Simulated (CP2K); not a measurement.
**CH5AlBBrO (SMILES BC(Br)[O][AlH2]) in CP2K**

Wanted: energy and gradient of CH5AlBBrO.

Program for the calculation: CP2K 2026.2.

9 further runs of the same task are left out: 3 that didn't finish, 6 set aside as unsound or not needed.

## Step 1: The structure to begin with

CH5AlBBrO has 10 atoms, charge 0, and is taken as a singlet. As SMILES, `BC(Br)[O][AlH2]`. The shape comes from a force field and isn't a relaxed structure. This is one conformer, not always the lowest.

Bond lengths: B1–C2 1.592 Å, C2–Br3 1.929 Å, C2–O4 1.465 Å, O4–Al5 1.872 Å, B1–H6 1.226 Å, B1–H7 1.158 Å, C2–H8 1.082 Å, Al5–H9 1.596 Å, Al5–H10 1.566 Å. Some angles: B1–C2–Br3 106.0°, B1–C2–O4 108.6°, Br3–C2–O4 109.1°, C2–O4–Al5 109.1°, B1–C2–H8 110.4°, Br3–C2–H8 109.5°, O4–C2–H8 113.0°, C2–B1–H6 116.6°, C2–B1–H7 122.4°, O4–Al5–H9 119.2°.

## Step 2: The run

The input, run.inp:

```
&GLOBAL
  PROJECT run
  RUN_TYPE ENERGY_FORCE
  PRINT_LEVEL MEDIUM
&END GLOBAL

&FORCE_EVAL
  METHOD QUICKSTEP
  &DFT
    CHARGE 0
    MULTIPLICITY 1
    &QUICKSTEP
      METHOD XTB
      EPS_DEFAULT 1.0E-10
      &XTB
        GFN_TYPE 1
        CHECK_ATOMIC_CHARGES F
      &END XTB
    &END QS
    # no periodic images
    &POISSON
      PERIODIC NONE
      POISSON_SOLVER ANALYTIC
    &END POISSON
    # self-consistent field
    &SCF
      SCF_GUESS ATOMIC
      EPS_SCF 1.0E-07
      MAX_SCF 80
      ADDED_MOS 2
      &DIAGONALIZATION
        ALGORITHM STANDARD
      &END DIAGONALIZATION
      &MIXING
        METHOD BROYDEN_MIXING
        ALPHA 0.4
        NBUFFER 8
      &END MIXING
      &SMEAR ON
        METHOD FERMI_DIRAC
        ELECTRONIC_TEMPERATURE [K] 300
      &END SMEAR
    &END SCF
    # extra output
    &PRINT
      &MOMENTS
        PERIODIC F
        REFERENCE COM
        MAX_MOMENT 1
      &END MOMENTS
      &MO ON
        ENERGIES T
        OCCUPATION_NUMBERS T
        NDIGITS 6
        &EACH
          QS_SCF 0
        &END EACH
        ADD_LAST NUMERIC
      &END MO
      &HIRSHFELD OFF
      &END HIRSHFELD
    &END PRINT
  &END DFT
  &SUBSYS
    # box in angstrom
    &CELL
      ABC [angstrom] 11.3 12.4 13.4
      PERIODIC NONE
    &END CELL
    &COORD
      B     -0.472300    -0.646900     1.837300
      C     -0.174700    -0.497200     0.280200
      Br     0.758200    -2.103000    -0.240100
      O      0.707300     0.655400     0.082900
      Al     0.571300     1.233500    -1.692800
      H     -1.647300    -0.572900     2.180700
      H      0.371500    -0.683900     2.629500
      H     -1.100400    -0.420800    -0.274400
      H     -0.538200     2.314600    -2.077000
      H      1.607700     0.670100    -2.723400
    &END COORD
    &TOPOLOGY
      &CENTER_COORDINATES
      &END CENTER_COORDINATES
    &END TOPOLOGY
  &END SUBSYS
  &PRINT
    &FORCES ON
    &END FORCES
  &END PRINT
&END FORCE_EVAL
```

Command:

```sh
$ OMP_NUM_THREADS=1 cp2k.psmp -i run.inp -o run.out
```

The log of the run:

```text
Possible matches for unknown subsection

 QUICKSTEP

   keyword UKS in section %__ROOT__%FORCE_EVAL%DFT score:  104
   keyword MULTIP in section %__ROOT__%FORCE_EVAL%DFT score:  104
   keyword ROKS in section %__ROOT__%FORCE_EVAL%DFT score:  103
   enum MULLIKEN in section %__ROOT__%FORCE_EVAL%DFT for keyword PLUS_U_METHOD score:  103
   keyword SUBCELLS in section %__ROOT__%FORCE_EVAL%DFT score:  103

 *******************************************************************************
 *   ___                                                                       *
 *  /   \                                                                      *
 * [ABORT]                                                                     *
 *  \___/               unknown subsection QUICKSTEP of section DFT            *
 *    |                                                                        *
 *  O/|                                                                        *
 * /| |                                                                        *
 * / \                                               input/input_parsing.F:192 *
 *******************************************************************************

 ===== Routine Calling Stack =====

            4 section_vals_parse
            3 section_vals_parse
            2 section_vals_parse
            1 read_input
```

It took 1 s on 1 thread of Intel Xeon 6975P-C (Granite Rapids), shared host; peak memory 0.16 GiB.

## Step 3: What went wrong

The program refused the input.

The telling line is `\___/               unknown subsection QUICKSTEP of section DFT`. The fault: unknown section.
